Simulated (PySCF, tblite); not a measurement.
# C5H12SeSi2: geometry, infrared bands and NMR shifts

Aim: predict the infrared bands and NMR shifts of C5H12SeSi2 (`C#C[Si@H]([SeH])CCC[SiH3]`).

The runs use tblite 0.8.0 and PySCF 2.14.0, with density-fitted response routines of our own; the level of theory stands in each step. All values are computed, except where a source is named. Atoms are numbered from 0 throughout.

**1. The starting structure**

20 atoms, charge 0, multiplicity 1; geometry from: force field or distance geometry start.

Bonds of the start (Å): C0–C1 1.19, C1–Si2 1.84, Si2–Se3 2.27, Si2–C4 1.89, C4–C5 1.49, C5–C6 1.50, C6–Si7 1.84, C0–H8 1.05, Si2–H9 1.47, Se3–H10 1.56, C4–H11 1.13, C4–H12 1.10, C5–H13 1.10, C5–H14 1.12, C6–H15 1.14, C6–H16 1.12, Si7–H17 1.46, Si7–H18 1.48, Si7–H19 1.46.

**2. Optimising the geometry with GFN2-xTB**

What the job is given:

```
{"job": {"kind": "relax", "xc": "GFN2-xTB", "basis": "xTB"}, "charge": 0, "multiplicity": 1}
C      1.380200     2.831800    -0.926700
C      1.466500     1.695100    -0.592700
Si     1.646700    -0.062200    -0.082400
Se     3.672400    -0.903600    -0.661900
C      0.242800    -1.069100    -0.837300
C     -0.684100    -1.444000     0.271700
C     -1.221900    -0.206200     0.927900
Si    -2.178800     0.908300    -0.182200
H      1.306000     3.831200    -1.230900
H      1.549100    -0.094300     1.384600
H      3.659100    -2.452500    -0.467800
H      0.688600    -1.990500    -1.317700
H     -0.264400    -0.456200    -1.590900
H     -1.444200    -2.185400    -0.013800
H     -0.052300    -1.950800     1.044000
H     -1.914400    -0.532900     1.775000
H     -0.423700     0.411900     1.408000
H     -1.857200     2.297100     0.134200
H     -3.609500     0.729500     0.149600
H     -1.966000     0.653600    -1.603400
```

On the command line:

```console
$ OMP_NUM_THREADS=1 python probes_run.py task.json out
```

The driver reads the jobs from task.json and runs them one after another.

Output:

```text
step      E/eV     max force
  0    -635.89882    2.168
  1    -636.06703    3.403
  2    -636.09401    3.458
  3    -636.22420    0.598
  4    -636.26721    0.384
  5    -636.31531    0.712
  6    -636.34552    0.708
  7    -636.38978    0.359
  8    -636.40828    0.327
  9    -636.43354    0.425
 10    -636.45367    0.485
 11    -636.47082    0.352
 12    -636.48112    0.172
 13    -636.48583    0.151
 14    -636.48980    0.211
 15    -636.49489    0.203
 16    -636.49985    0.151
 17    -636.50463    0.179
 18    -636.50917    0.190
 19    -636.51404    0.224
 20    -636.51944    0.188
 21    -636.52438    0.156
 22    -636.52795    0.131
 23    -636.53072    0.123
 24    -636.53328    0.126
 25    -636.53566    0.114
 26    -636.53786    0.105
 27    -636.53973    0.115
 28    -636.54115    0.099
 29    -636.54214    0.065
 30    -636.54281    0.062
 31    -636.54339    0.085
 32    -636.54399    0.080
 33    -636.54453    0.052
 34    -636.54499    0.050
 35    -636.54540    0.061
 36    -636.54583    0.067
 37    -636.54627    0.055
 38    -636.54669    0.042
 39    -636.54715    0.052
 40    -636.54781    0.073
 41    -636.54893    0.088
 42    -636.55052    0.110
 43    -636.55197    0.097
 44    -636.55285    0.057
 45    -636.55333    0.053
 46    -636.55374    0.069
 47    -636.55428    0.075
 48    -636.55483    0.065
 49    -636.55524    0.043
 50    -636.55551    0.035
 51    -636.55573    0.034
 52    -636.55595    0.041
 53    -636.55616    0.039
 54    -636.55638    0.034
 55    -636.55665    0.042
 56    -636.55703    0.059
 57    -636.55755    0.084
 58    -636.55819    0.088
 59    -636.55887    0.062
 60    -636.55946    0.045
 61    -636.55997    0.057
 62    -636.56050    0.078
 63    -636.56110    0.078
 64    -636.56176    0.064
 65    -636.56245    0.074
 66    -636.56321    0.085
 67    -636.56424    0.122
 68    -636.56588    0.141
 69    -636.56800    0.111
 70    -636.56982    0.094
 71    -636.57114    0.090
 72    -636.57227    0.087
 73    -636.57358    0.094
 74    -636.57525    0.117
 75    -636.57702    0.146
 76    -636.57837    0.090
 77    -636.57913    0.089
 78    -636.57970    0.065
 79    -636.58141    0.142
 80    -636.58324    0.182
 81    -636.58557    0.103
 82    -636.58711    0.117
 83    -636.58836    0.126
 84    -636.59000    0.091
 85    -636.59133    0.068
 86    -636.59233    0.069
 87    -636.59318    0.072
 88    -636.59430    0.079
 89    -636.59549    0.086
 90    -636.59639    0.064
 91    -636.59685    0.040
 92    -636.59713    0.039
 93    -636.59746    0.052
 94    -636.59815    0.048
 95    -636.59898    0.052
 96    -636.59963    0.047
 97    -636.59997    0.128
 98    -636.60021    0.063
 99    -636.60042    0.031
100    -636.60087    0.031
101    -636.60118    0.071
102    -636.60158    0.088
103    -636.60194    0.081
104    -636.60241    0.046
105    -636.60298    0.050
106    -636.60362    0.086
107    -636.60423    0.065
108    -636.60478    0.046
109    -636.60540    0.047
110    -636.60601    0.062
111    -636.60712    0.081
112    -636.60836    0.079
113    -636.60956    0.064
114    -636.61040    0.047
115    -636.61074    0.080
116    -636.61124    0.061
117    -636.61174    0.056
118    -636.61363    0.071
119    -636.61428    0.097
120    -636.61522    0.100
121    -636.61634    0.056
122    -636.61684    0.061
123    -636.61734    0.048
124    -636.61805    0.065
125    -636.61847    0.060
126    -636.61948    0.066
127    -636.62047    0.071
128    -636.62151    0.065
129    -636.62266    0.087
130    -636.62438    0.100
131    -636.62639    0.113
132    -636.62847    0.177
133    -636.63008    0.111
134    -636.63135    0.075
135    -636.63208    0.099
136    -636.63441    0.181
137    -636.63600    0.144
138    -636.63705    0.071
139    -636.63691    0.117
140    -636.63787    0.054
141    -636.63809    0.032
142    -636.63838    0.041
143    -636.63867    0.037
144    -636.63879    0.026
145    -636.63897    0.021
146    -636.63909    0.020
147    -636.63919    0.020
148    -636.63924    0.018
149    -636.63929    0.020
150    -636.63936    0.028
151    -636.63944    0.025
152    -636.63952    0.019
153    -636.63958    0.016
154    -636.63963    0.018
155    -636.63968    0.023
156    -636.63974    0.022
157    -636.63979    0.017
158    -636.63982    0.013
159    -636.63985    0.015
160    -636.63987    0.011
161    -636.63990    0.010
162    -636.63993    0.012
163    -636.63997    0.011
164    -636.64001    0.015
165    -636.64003    0.012
166    -636.64004    0.008
```

Along the way: (not every step is listed)

```
step  energy from step 0 (eV)  largest force (eV/Å)
   0                   0.0000                2.1682
   1                  -0.1682                3.4029
   2                  -0.1952                3.4584
   3                  -0.3254                0.5975
   4                  -0.3684                0.3844
   5                  -0.4165                0.7124
   6                  -0.4467                0.7077
   7                  -0.4910                0.3592
   8                  -0.5095                0.3265
  23                  -0.6319                0.1226
  38                  -0.6479                0.0420
  53                  -0.6573                0.0392
  68                  -0.6671                0.1410
  83                  -0.6895                0.1264
  98                  -0.7014                0.0625
 113                  -0.7107                0.0635
 128                  -0.7227                0.0650
 143                  -0.7399                0.0369
 158                  -0.7410                0.0127
 161                  -0.7411                0.0104
 162                  -0.7411                0.0117
 163                  -0.7411                0.0110
 164                  -0.7412                0.0150
 165                  -0.7412                0.0121
 166                  -0.7412                0.0082
```

Distances of close pairs at the start and the end, largest changes first:

```
   bond  before (Å)  after (Å)  change (Å)
Se3–H10       1.561      1.435      -0.126
 C6–Si7       1.841      1.905      +0.063
 C6–H15       1.142      1.093      -0.049
Si2–Se3       2.269      2.318      +0.049
 C4–H11       1.131      1.094      -0.037
  C4–C5       1.493      1.524      +0.031
 C6–H16       1.118      1.092      -0.026
  C5–C6       1.501      1.525      +0.025
```

The next job starts from the end point, and lists it.

**3. Vibrational analysis with GFN2-xTB**

What the job is given:

```
{"job": {"kind": "ir", "xc": "GFN2-xTB", "basis": "xTB"}, "charge": 0, "multiplicity": 1}
C      1.491067     2.745633    -0.429516
C      1.628638     1.564196    -0.252976
Si     1.876104    -0.252806    -0.024223
Se     3.552307    -0.813812    -1.523272
C      0.326365    -1.277104    -0.442079
C     -0.729632    -1.261385     0.657172
C     -1.319895     0.121087     0.916544
Si    -2.274222     0.870669    -0.551312
H      1.361916     3.779157    -0.579421
H      2.385019    -0.513136     1.327811
H      3.121757    -2.170371    -1.709023
H      0.625969    -2.313502    -0.623105
H     -0.114134    -0.912772    -1.372149
H     -1.538510    -1.944525     0.381140
H     -0.285295    -1.645131     1.581190
H     -1.998140     0.044302     1.769721
H     -0.522002     0.801892     1.219716
H     -3.092197     1.978704    -0.054747
H     -3.143729    -0.159494    -1.127876
H     -1.356534     1.369076    -1.576327
```

Output:

```text
mode    cm-1     km/mol
  1      13.9     13.29
  2      23.7      3.48
  3      52.9      0.18
  4      73.9      0.75
  5      88.7      2.10
  6     107.0      0.67
  7     118.1      2.13
  8     171.2      0.36
  9     198.3      1.28
 10     262.7      4.82
 11     269.1     23.04
 12     279.8      2.87
 13     366.3     33.88
 14     422.6     52.95
 15     513.5     29.38
 16     550.3     50.34
 17     573.2     66.47
 18     605.7     69.01
 19     633.7    274.15
 20     643.2     54.24
 21     677.6     77.05
 22     684.5     49.40
 23     691.3     75.00
 24     722.4     46.67
 25     767.3     28.38
 26     780.5    154.05
 27     789.1    311.18
 28     804.4    193.65
 29     819.2    161.44
 30     953.5     15.30
 31     979.6     24.03
 32    1106.6     20.62
 33    1117.2     34.38
 34    1138.9      2.42
 35    1244.7      3.29
 36    1283.1      6.09
 37    1315.3      1.26
 38    1356.2      8.14
 39    1460.2      1.76
 40    1482.5      1.13
 41    1510.4      0.75
 42    2082.3    359.46
 43    2203.0     75.97
 44    2203.8    197.75
 45    2243.2    303.76
 46    2261.0    429.41
 47    2268.3    190.73
 48    2932.2     44.16
 49    2943.6     41.01
 50    2954.7     35.82
 51    2964.9    101.74
 52    2975.5     33.42
 53    2980.0     30.16
 54    3356.8      0.21
```

Which atoms move in the most intense modes:

```
cm⁻¹  km/mol                                   atoms
 634   274.1                                 H9 74 %
 789   311.2  H18 37 %, H19 34 %, H17 14 %, Si7 11 %
 804   193.7            H19 47 %, H17 25 %, H18 12 %
2082   359.5                                H10 99 %
2204   197.8               H9 65 %, C1 18 %, C0 11 %
2243   303.8                                H18 96 %
2261   429.4                                H17 88 %
2268   190.7                                H19 88 %
```

**4. Nuclear shieldings: PBE0/pcSseg-1**

Settings changed since step 3:

```diff
@@ -1,2 +1,2 @@
-{"job": {"kind": "ir", "xc": "GFN2-xTB", "basis": "xTB"}, "charge": 0, "multiplicity": 1}
+{"job": {"kind": "nmr", "xc": "PBE0", "basis": "pcSseg-1"}, "charge": 0, "multiplicity": 1}
 C      1.491067     2.745633    -0.429516
```

With the program's defaults for keys left out, this is: GIAO PBE0/pcSseg-1 NMR shielding, non-relativistic, gas phase.

Output:

```text
coarse grid: 75720 points
cycle   1  E = -3177.1088099113  dE = -4.432e-01  |g| = 8.023e-01  |ddm| = 4.168e+00
cycle   2  E = -3177.1028889225  dE =  5.921e-03  |g| = 6.149e-01  |ddm| = 1.070e+00
cycle   3  E = -3177.1727479345  dE = -6.986e-02  |g| = 1.885e-01  |ddm| = 6.670e-01
cycle   4  E = -3177.1798335485  dE = -7.086e-03  |g| = 9.144e-02  |ddm| = 2.062e-01
cycle   5  E = -3177.1818492931  dE = -2.016e-03  |g| = 2.349e-02  |ddm| = 7.759e-02
cycle   6  E = -3177.1819813346  dE = -1.320e-04  |g| = 4.111e-03  |ddm| = 2.036e-02
cycle   7  E = -3177.1819859034  dE = -4.569e-06  |g| = 9.794e-04  |ddm| = 5.385e-03
final grid: 157432 points
cycle   8  E = -3177.1819772725  dE = -3.559e-08  |g| = 1.065e-03  |ddm| = 3.449e-03
cycle   9  E = -3177.1819771627  dE =  1.098e-07  |g| = 1.233e-03  |ddm| = 2.591e-03
cycle  10  E = -3177.1819775547  dE = -3.919e-07  |g| = 9.247e-05  |ddm| = 1.447e-03
cycle  11  E = -3177.1819775570  dE = -2.348e-09  |g| = 1.091e-05  |ddm| = 1.090e-04
cycle  12  E = -3177.1819775570  dE = -2.547e-11  |g| = 4.166e-06  |ddm| = 1.561e-05
converged SCF energy = -3177.1819775570

GIAO shielding tensors (ppm)
atom      isotropic    diamagn.    paramagn.     s11        s22        s33       span
  0 C       78.836     260.900    -182.064     -2.777      3.239    236.047    238.824
  1 C       97.468     260.347    -162.879     -3.481      5.963    289.921    293.402
  2 Si     377.494     878.632    -501.138    339.606    378.766    414.111     74.505
  3 Se    2181.719    2999.946    -818.227   1927.149   2093.115   2524.893    597.743
  4 C      162.791     255.716     -92.925    142.328    160.811    185.233     42.906
  5 C      159.559     247.737     -88.177    151.872    161.435    165.371     13.499
  6 C      175.435     253.220     -77.785    164.774    172.886    188.645     23.870
  7 Si     421.341     880.902    -459.561    382.758    414.350    466.914     84.156
  8 H       29.471      33.290      -3.819     24.157     25.019     39.237     15.080
  9 H       26.291      28.015      -1.724     21.908     25.496     31.470      9.563
 10 H       31.763      30.187       1.576     21.214     27.355     46.721     25.507
 11 H       30.722      32.088      -1.366     24.281     31.422     36.464     12.183
 12 H       30.104      33.880      -3.776     26.267     31.105     32.940      6.673
 13 H       29.870      31.653      -1.784     24.653     28.446     36.510     11.857
 14 H       29.634      31.656      -2.022     24.667     28.661     35.574     10.907
 15 H       30.671      30.918      -0.247     25.030     28.426     38.557     13.527
 16 H       30.414      33.892      -3.478     25.787     29.911     35.545      9.758
 17 H       27.867      29.707      -1.840     24.619     25.147     33.834      9.215
 18 H       28.007      29.949      -1.942     24.736     25.909     33.375      8.639
 19 H       27.322      30.990      -3.668     23.316     27.990     30.661      7.345
```

It took 1.8 min on 1 thread of Arm Neoverse N1, shared host; peak memory 1.1 GiB.

The references, computed at this level on geometries of the same kind, shield at (ppm): ¹H TMS 31.72, ¹³C TMS 186.9, ²⁹Si TMS 349.2, ⁷⁷Se Me2Se 1758. Their shielding less the atom's gives the shift. The references are single molecules in the gas phase. Atoms listed in one row are averaged.

```
        atoms                              environment  σ (ppm)  δ (ppm)
           C0                   terminal alkyne carbon     78.8    108.1
           C1                            alkyne carbon     97.5     89.5
           C5                                  sp3 CH2    159.6     27.4
           C4                     sp3 CH2 bonded to Si    162.8     24.1
           C6                     sp3 CH2 bonded to Si    175.4     11.5
           H9  hydrogen on a silicon bonded to 2 C, Se    26.29     5.43
H17, H18, H19        hydrogen on a silicon bonded to C    27.73     3.98
           H8     hydrogen on a terminal alkyne carbon    29.47     2.25
          H14                   hydrogen on an sp3 CH2    29.63     2.08
          H13                   hydrogen on an sp3 CH2    29.87     1.85
          H12      hydrogen on an sp3 CH2 bonded to Si    30.10     1.61
          H16      hydrogen on an sp3 CH2 bonded to Si    30.41     1.30
          H15      hydrogen on an sp3 CH2 bonded to Si    30.67     1.05
          H11      hydrogen on an sp3 CH2 bonded to Si    30.72     0.99
          H10      hydrogen on a selenium bonded to Si    31.76    -0.05
          Si2             silicon bonded to 2 C, Se, H    377.5    -28.3
          Si7                 silicon bonded to C, 3 H    421.3    -72.2
          Se3                 selenium bonded to Si, H     2182     -423
```

The run also stored atomic charges by several schemes (e):

```
atoms  Mulliken    IAO  Hirshfeld  ESP fit
   C0     -0.18  -0.17      -0.07    -0.45
   C1     -0.19  -0.33      -0.15     0.16
  Si2      0.87   0.80       0.34     0.07
  Se3     -0.43  -0.23      -0.11    -0.26
   C4     -0.55  -0.53      -0.15    -0.34
   C5     -0.22  -0.24      -0.07     0.09
   C6     -0.54  -0.53      -0.16    -0.16
  Si7      0.47   0.59       0.31     0.36
```

Mayer bond orders: C0–C1 2.54, C1–Si2 0.91, Si2–Se3 0.93, Si2–C4 0.92, C4–C5 1.03, C5–C6 1.04, C6–Si7 0.91.

**5. Summary of results**

```
                                                              quantity                                                            value
                             strongest single infrared mode (GFN2-xTB)                                            2261 cm⁻¹, 429 km/mol
                                          zero-point energy (GFN2-xTB)                                                    88.7 kcal/mol
                                ¹³C shifts against TMS (PBE0/pcSseg-1)                                108.1, 89.5, 27.4, 24.1, 11.5 ppm
¹H shifts against TMS (PBE0/pcSseg-1, means over atoms taken as alike)  5.43, 3.98, 2.25, 2.08, 1.85, 1.61, 1.30, 1.05, 0.99, -0.05 ppm
                               ²⁹Si shifts against TMS (PBE0/pcSseg-1)                                                 -28.3, -72.2 ppm
                             ⁷⁷Se shifts against Me2Se (PBE0/pcSseg-1)                                                         -423 ppm
```

What this shows: Relaxing lowered the energy by 0.741 eV in 166 steps; the close pair that moved most is Se3–H10, from 1.561 to 1.435 Å. All 54 modes are real, so the xTB geometry is a minimum. The strongest single mode, at 2261 cm⁻¹, moves mainly H17. Unscaled tight-binding wavenumbers are off by several per cent, some by more. Its intensities can rank the bands wrongly. At PBE0/pcSseg-1: The largest span, 598 ppm, is at Se3, where the paramagnetic term is -818 ppm. Spin-orbit coupling is left out, which matters for shieldings and couplings at and beside the heavy atoms.
